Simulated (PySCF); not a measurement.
# RbLi: basis, grid and Hamiltonian, part 2 of 2

PySCF 2.14.0; each run moves one setting of the base script, with the edits that it forces. The steps go on from the part before.

## 6. X2c-svpall (core potential off, X2C on)

Variant 4 changes basis set: def2-tzvp → x2c-svpall; core potential: on → off; spin-free X2C: off → on. The core potential changes with it: totals don't compare.

input.py reads:

```python
from pyscf import gto, dft

mol = gto.M(
    atom='Rb 0 0 0; Li 0 0 3.345',
    basis='x2c-svpall',
    charge=0,
    spin=0,
    symmetry=True,
    verbose=4,
)
mf = dft.RKS(mol, xc='b3pw91')
mf = mf.sfx2c1e()
mf.kernel()
mf.analyze()
print('orbital energies (hartree):', mf.mo_energy[..., max(0, mol.nelec[1]-3):mol.nelec[0]+3].round(4))
```

Run with:

```
$ OMP_NUM_THREADS=1 python input.py
```

Output:

```text
[... 4 set-up lines left out, the same as in an earlier log ...]
[INPUT] num. electrons = 40
[... 8 set-up lines left out, the same as in an earlier log ...]
nuclear repulsion = 17.560140631426
[... 8 set-up lines left out, the same as in an earlier log ...]
num. orbitals of irrep E2x = 6
num. orbitals of irrep E2y = 6
[... 2 set-up lines left out, the same as in an earlier log ...]
number of shells = 6
number of NR pGTOs = 130
[... 1 set-up line left out, the same as in an earlier log ...]
basis = x2c-svpall
ecp = {}
[... 1 set-up line left out, the same as in an earlier log ...]
******** <class 'pyscf.x2c.sfx2c1e.sfX2C1eSymAdaptedRKS'> ********
method = sfX2C1eSymAdaptedRKS
[... 26 set-up lines left out, the same as in an earlier log ...]
******** <class 'pyscf.x2c.sfx2c1e.SpinFreeX2CHelper'> ********
approx = 1e
xuncontract = 1
[... 1 set-up line left out, the same as in an earlier log ...]
    40 free electrons in irreps A1 E1x E1y E2x E2y E3x E3y
[... 3 set-up lines left out, the same as in an earlier log ...]
init E= -2988.17807530984
HOMO (A1) = -0.135445499764634  LUMO (A1) = -0.0683426466130981  gap/eV = 1.82596
cycle= 1 E= -2988.23328054908  delta_E= -0.0552  |g|= 0.0954  |ddm|= 1.21
HOMO (A1) = -0.104077129588464  LUMO (A1) = -0.043808029745664  gap/eV = 1.64001
cycle= 2 E= -2988.23376709908  delta_E= -0.000487  |g|= 0.0842  |ddm|= 0.729
HOMO (A1) = -0.115722989030483  LUMO (A1) = -0.0465785721678009  gap/eV = 1.88152
cycle= 3 E= -2988.23734597432  delta_E= -0.00358  |g|= 0.0083  |ddm|= 0.324
HOMO (A1) = -0.115668960875277  LUMO (A1) = -0.0466600399926791  gap/eV = 1.87783
cycle= 4 E= -2988.23737179221  delta_E= -2.58e-05  |g|= 0.00108  |ddm|= 0.0353
HOMO (A1) = -0.115746382308365  LUMO (A1) = -0.046588431381017  gap/eV = 1.88188
cycle= 5 E= -2988.23737243826  delta_E= -6.46e-07  |g|= 0.000262  |ddm|= 0.00992
HOMO (A1) = -0.115659424891646  LUMO (A1) = -0.0465160041970214  gap/eV = 1.88149
cycle= 6 E= -2988.23737248703  delta_E= -4.88e-08  |g|= 3.19e-05  |ddm|= 0.00257
HOMO (A1) = -0.115649686040006  LUMO (A1) = -0.0465101505639365  gap/eV = 1.88138
cycle= 7 E= -2988.2373724884  delta_E= -1.36e-09  |g|= 7.96e-06  |ddm|= 0.000608
HOMO (A1) = -0.115651524723588  LUMO (A1) = -0.046510684009891  gap/eV = 1.88142
cycle= 8 E= -2988.2373724885  delta_E= -9.78e-11  |g|= 2.68e-06  |ddm|= 8.58e-05
HOMO (A1) = -0.115651699297148  LUMO (A1) = -0.0465108446932714  gap/eV = 1.88142
Extra cycle  E= -2988.23737248851  delta_E= -7.73e-12  |g|= 2.38e-06  |ddm|= 9.4e-06
converged SCF energy = -2988.23737248851
**** SCF Summaries ****
Total Energy =                       -2988.237372488505116
Nuclear Repulsion Energy =              17.560140631426009
One-electron Energy =                -4174.486712686923056
Two-electron Energy =                 1168.689199566992329
Two-electron Coulomb Energy =         1272.078413833247396
DFT Exchange-Correlation Energy =     -103.389214266255095
HOMO-LUMO gap [eV] =                     1.881418484378791
Wave-function symmetry id = 0
occupancy for each irrep:     A1  E1x  E1y  E2x  E2y  E3x  E3y
                              10    4    4    1    1    0    0
**** MO energy ****
MO #1 (A1 #1), energy= -553.873867162576 occ= 2
MO #2 (A1 #2), energy= -74.5568235999506 occ= 2
MO #3 (A1 #3), energy= -66.1131974577336 occ= 2
MO #4 (E1x #1), energy= -66.1130997879614 occ= 2
MO #5 (E1y #1), energy= -66.1130997879614 occ= 2
MO #6 (A1 #4), energy= -11.3288596040711 occ= 2
MO #7 (A1 #5), energy= -8.58915222636023 occ= 2
MO #8 (E1x #2), energy= -8.58884746764329 occ= 2
MO #9 (E1y #2), energy= -8.58884746764329 occ= 2
MO #10 (A1 #6), energy= -4.05987821735013 occ= 2
MO #11 (E1x #3), energy= -4.05982665838934 occ= 2
MO #12 (E1y #3), energy= -4.05982665838934 occ= 2
MO #13 (E2x #1), energy= -4.05968405763648 occ= 2
MO #14 (E2y #1), energy= -4.05968405763648 occ= 2
MO #15 (A1 #7), energy= -1.98292770611838 occ= 2
MO #16 (A1 #8), energy= -1.28127348083981 occ= 2
MO #17 (E1x #4), energy= -0.658525311977024 occ= 2
MO #18 (E1y #4), energy= -0.658525311977024 occ= 2
MO #19 (A1 #9), energy= -0.657431815035929 occ= 2
MO #20 (A1 #10), energy= -0.115651699297148 occ= 2
MO #21 (A1 #11), energy= -0.0465108446932714 occ= 0
MO #22 (E1x #5), energy= -0.0202439911610575 occ= 0
MO #23 (E1y #5), energy= -0.0202439911610575 occ= 0
MO #24 (A1 #12), energy= -0.00786612597577774 occ= 0
MO #25 (E1x #6), energy= 0.00536302727746873 occ= 0
MO #26 (E1y #6), energy= 0.00536302727746873 occ= 0
MO #27 (A1 #13), energy= 0.00870838702040322 occ= 0
MO #28 (E2x #2), energy= 0.015789866941939 occ= 0
MO #29 (E2y #2), energy= 0.015789866941939 occ= 0
MO #30 (A1 #14), energy= 0.0248410293925931 occ= 0
MO #31 (E1x #7), energy= 0.0481390443680509 occ= 0
MO #32 (E1y #7), energy= 0.0481390443680509 occ= 0
MO #33 (A1 #15), energy= 0.0498210725050896 occ= 0
MO #34 (E2x #3), energy= 0.0599699823977948 occ= 0
MO #35 (E2y #3), energy= 0.0599699823977948 occ= 0
MO #36 (A1 #16), energy= 0.0720740760066714 occ= 0
MO #37 (E1x #8), energy= 0.0862606459244906 occ= 0
MO #38 (E1y #8), energy= 0.0862606459244906 occ= 0
MO #39 (A1 #17), energy= 0.180464967555059 occ= 0
MO #40 (E2x #4), energy= 0.252799971580737 occ= 0
MO #41 (E2y #4), energy= 0.252799971580737 occ= 0
MO #42 (E1x #9), energy= 0.254726662642172 occ= 0
MO #43 (E1y #9), energy= 0.254726662642172 occ= 0
MO #44 (A1 #18), energy= 0.256906888603934 occ= 0
MO #45 (E1x #10), energy= 0.578385211958004 occ= 0
MO #46 (E1y #10), energy= 0.578385211958004 occ= 0
MO #47 (A1 #19), energy= 0.6472384394303 occ= 0
MO #48 (E3x #1), energy= 0.983829523491377 occ= 0
MO #49 (E3y #1), energy= 0.983829523491377 occ= 0
MO #50 (E2x #5), energy= 0.985628727973479 occ= 0
MO #51 (E2y #5), energy= 0.985628727973479 occ= 0
MO #52 (E1x #11), energy= 0.989671983702427 occ= 0
MO #53 (E1y #11), energy= 0.989671983702427 occ= 0
MO #54 (A1 #20), energy= 1.00711423347797 occ= 0
MO #55 (E2x #6), energy= 2.24216737493152 occ= 0
MO #56 (E2y #6), energy= 2.24216737493152 occ= 0
MO #57 (E1x #12), energy= 2.2438123574422 occ= 0
MO #58 (E1y #12), energy= 2.2438123574422 occ= 0
MO #59 (A1 #21), energy= 2.24825750052438 occ= 0
 ** Mulliken pop on meta-lowdin orthogonal AOs  **
 ** Mulliken pop  **
pop of  0 Rb 1s           2.00000
pop of  0 Rb 2s           2.00000
pop of  0 Rb 3s           2.00000
pop of  0 Rb 4s           1.99983
pop of  0 Rb 5s           0.84311
pop of  0 Rb 6s           0.00835
pop of  0 Rb 2px          2.00000
pop of  0 Rb 2py          2.00000
pop of  0 Rb 2pz          2.00000
pop of  0 Rb 3px          2.00000
pop of  0 Rb 3py          2.00000
pop of  0 Rb 3pz          1.99997
pop of  0 Rb 4px          1.99984
pop of  0 Rb 4py          1.99984
pop of  0 Rb 4pz          1.99958
pop of  0 Rb 5px          0.00000
pop of  0 Rb 5py          0.00000
pop of  0 Rb 5pz          0.00893
pop of  0 Rb 3dxy         1.99997
pop of  0 Rb 3dyz         1.99997
pop of  0 Rb 3dz^2        1.99997
pop of  0 Rb 3dxz         1.99997
pop of  0 Rb 3dx2-y2      1.99997
pop of  0 Rb 4dxy         0.00001
pop of  0 Rb 4dyz         0.00013
pop of  0 Rb 4dz^2        0.00712
pop of  0 Rb 4dxz         0.00013
pop of  0 Rb 4dx2-y2      0.00001
pop of  0 Rb 5dxy         0.00000
pop of  0 Rb 5dyz         0.00003
pop of  0 Rb 5dz^2        0.00172
pop of  0 Rb 5dxz         0.00003
pop of  0 Rb 5dx2-y2      0.00000
pop of  0 Rb 6dxy         0.00001
pop of  0 Rb 6dyz         0.00001
pop of  0 Rb 6dz^2        0.00060
pop of  0 Rb 6dxz         0.00001
pop of  0 Rb 6dx2-y2      0.00001
pop of  0 Rb 7dxy         0.00000
pop of  0 Rb 7dyz         0.00001
pop of  0 Rb 7dz^2        0.00057
pop of  0 Rb 7dxz         0.00001
pop of  0 Rb 7dx2-y2      0.00000
pop of  0 Rb 4f-3         0.00000
pop of  0 Rb 4f-2         0.00000
pop of  0 Rb 4f-1         0.00000
pop of  0 Rb 4f+0         0.00000
pop of  0 Rb 4f+1         0.00000
pop of  0 Rb 4f+2         0.00000
pop of  0 Rb 4f+3         0.00000
pop of  1 Li 1s           1.99967
pop of  1 Li 2s           1.10803
pop of  1 Li 3s           0.00009
pop of  1 Li 2px          0.00000
pop of  1 Li 2py          0.00000
pop of  1 Li 2pz          0.02058
pop of  1 Li 3px          0.00000
pop of  1 Li 3py          0.00000
pop of  1 Li 3pz          0.00187
 ** Mulliken atomic charges  **
charge of    0Rb =      0.13025
charge of    1Li =     -0.13025
Dipole moment(X, Y, Z, Debye): -0.00000, -0.00000, -3.29030
orbital energies (hartree): [-0.6585 -0.6574 -0.1157 -0.0465 -0.0202 -0.0202]
```

Wall time 5 s (1 thread of Arm Neoverse N1, shared host); peak memory 0.21 GiB.

Outcome: E(SCF) = -2988.237372 Eh, 8 cycles, μ = 3.29 D.

## 7. Integration grid 5

Variant 5 changes integration grid: default → 5.

input.py reads:

```python
from pyscf import gto, dft

mol = gto.M(
    atom='Rb 0 0 0; Li 0 0 3.345',
    basis='def2-tzvp',
    ecp={'Rb': 'def2-tzvp'},
    charge=0,
    spin=0,
    symmetry=True,
    verbose=4,
)
mf = dft.RKS(mol, xc='b3pw91')
mf.grids.level = 5
mf.kernel()
mf.mulliken_pop()
mf.dip_moment()
print('orbital energies (hartree):', mf.mo_energy[..., max(0, mol.nelec[1]-3):mol.nelec[0]+3].round(4))
```

Run with:

```
$ OMP_NUM_THREADS=1 python input.py
```

Output:

```text
[... 53 set-up lines left out, the same as in an earlier log ...]
grids dens level: 5
[... 7 set-up lines left out, the same as in an earlier log ...]
tot grids = 88904
init E= -28.9155873282577
HOMO (A1) = -0.228220833166613  LUMO (A1) = -0.15076879711145  gap/eV = 2.10758
cycle= 1 E= -31.5778904245615  delta_E= -2.66  |g|= 0.307  |ddm|= 2.51
HOMO (A1) = -0.0968756580115666  LUMO (A1) = -0.0313797457333265  gap/eV = 1.78223
cycle= 2 E= -31.6085651995054  delta_E= -0.0307  |g|= 0.17  |ddm|=  1.8
HOMO (A1) = -0.11119607993739  LUMO (A1) = -0.0433350010703355  gap/eV = 1.84659
cycle= 3 E= -31.6209819457667  delta_E= -0.0124  |g|= 0.0083  |ddm|= 0.548
HOMO (A1) = -0.116388050627714  LUMO (A1) = -0.0460144806054281  gap/eV = 1.91496
cycle= 4 E= -31.6210797004959  delta_E= -9.78e-05  |g|= 0.00675  |ddm|= 0.104
HOMO (A1) = -0.115504610822484  LUMO (A1) = -0.045994964703143  gap/eV = 1.89145
cycle= 5 E= -31.6211296008905  delta_E= -4.99e-05  |g|= 0.00109  |ddm|= 0.0374
HOMO (A1) = -0.115685145265365  LUMO (A1) = -0.0461251062059527  gap/eV = 1.89283
cycle= 6 E= -31.6211304553928  delta_E= -8.55e-07  |g|= 0.000183  |ddm|= 0.00653
HOMO (A1) = -0.115726462758201  LUMO (A1) = -0.0461629265417332  gap/eV = 1.89292
cycle= 7 E= -31.6211304856166  delta_E= -3.02e-08  |g|= 2.38e-05  |ddm|= 0.00225
HOMO (A1) = -0.115716741489931  LUMO (A1) = -0.0461535156300648  gap/eV = 1.89291
cycle= 8 E= -31.6211304859957  delta_E= -3.79e-10  |g|= 6.81e-06  |ddm|= 0.000158
HOMO (A1) = -0.115715103433662  LUMO (A1) = -0.0461526286391101  gap/eV = 1.89289
Extra cycle  E= -31.6211304860223  delta_E= -2.65e-11  |g|= 4.28e-06  |ddm|= 8.16e-05
converged SCF energy = -31.6211304860223
 ** Mulliken pop  **
pop of  0 Rb 4s           0.03204
pop of  0 Rb 5s          -0.30869
pop of  0 Rb 6s           1.51169
pop of  0 Rb 7s           0.75759
pop of  0 Rb 8s           0.72098
pop of  0 Rb 9s           0.09032
pop of  0 Rb 4px          1.60679
pop of  0 Rb 4py          1.60679
pop of  0 Rb 4pz          1.60488
pop of  0 Rb 5px          0.38164
pop of  0 Rb 5py          0.38164
pop of  0 Rb 5pz          0.37865
pop of  0 Rb 6px          0.01281
pop of  0 Rb 6py          0.01281
pop of  0 Rb 6pz          0.07440
pop of  0 Rb 7px         -0.00147
pop of  0 Rb 7py         -0.00147
pop of  0 Rb 7pz          0.01005
pop of  0 Rb 4dxy         0.00000
pop of  0 Rb 4dyz         0.00014
pop of  0 Rb 4dz^2        0.00517
pop of  0 Rb 4dxz         0.00014
pop of  0 Rb 4dx2-y2      0.00000
pop of  0 Rb 5dxy         0.00000
pop of  0 Rb 5dyz        -0.00000
pop of  0 Rb 5dz^2        0.03001
pop of  0 Rb 5dxz        -0.00000
pop of  0 Rb 5dx2-y2      0.00000
pop of  0 Rb 6dxy         0.00000
pop of  0 Rb 6dyz         0.00000
pop of  0 Rb 6dz^2       -0.00231
pop of  0 Rb 6dxz         0.00000
pop of  0 Rb 6dx2-y2      0.00000
pop of  1 Li 1s           0.36446
pop of  1 Li 2s           1.27231
pop of  1 Li 3s           0.33529
pop of  1 Li 4s           0.47896
pop of  1 Li 5s           0.60908
pop of  1 Li 2px          0.00000
pop of  1 Li 2py          0.00000
pop of  1 Li 2pz          0.00452
pop of  1 Li 3px          0.00009
pop of  1 Li 3py          0.00009
pop of  1 Li 3pz          0.03052
pop of  1 Li 4px          0.00000
pop of  1 Li 4py          0.00000
pop of  1 Li 4pz          0.00007
 ** Mulliken atomic charges  **
charge of    0Rb =      0.09540
charge of    1Li =     -0.09540
Dipole moment(X, Y, Z, Debye):  0.00000,  0.00000, -3.75101
orbital energies (hartree): [-0.6389 -0.6378 -0.1157 -0.0462 -0.0239 -0.0239]
```

It took 4.2 s on 1 thread of Arm Neoverse N1, shared host; peak memory 0.24 GiB.

Result: E(SCF) = -31.621130 Eh (-0.0002 eV from the base), 8 cycles, μ = 3.75 D.

## 8. Comparison

The summary covers parts 1 to 2.

```
                                    run  E(SCF) (hartree)  from base (eV)  cycles  gap (eV)  SCF dipole (D)  functions
                                   base        -31.621122               0       8      1.89            3.75         47
                 Cartesian functions on        -31.621218         -0.0026       8      1.90            3.82         50
                             def2-tzvpp        -31.621261         -0.0038       8      1.89            3.78         59
             integration grid (50, 194)        -31.621157         -0.0010       8      1.89            3.75         47
x2c-svpall (core potential off, X2C on)      -2988.237372  not comparable       8      1.88            3.29         59
                     integration grid 5        -31.621130         -0.0002       8      1.89            3.75         47
```

Wall time on 1 thread of Arm Neoverse N1, shared host, start-up included: base 2.4 s; Cartesian functions on 2.5 s; def2-tzvpp 2.9 s; integration grid (50, 194) 1.6 s; x2c-svpall (core potential off, X2C on) 5 s; integration grid 5 4.2 s.

**Reading.** Of the runs whose energies can be compared, “def2-tzvpp” moves the SCF energy most (-0.004 eV). def2-tzvpp (59 functions) gives an energy 0.00 eV lower than def2-tzvp (47).
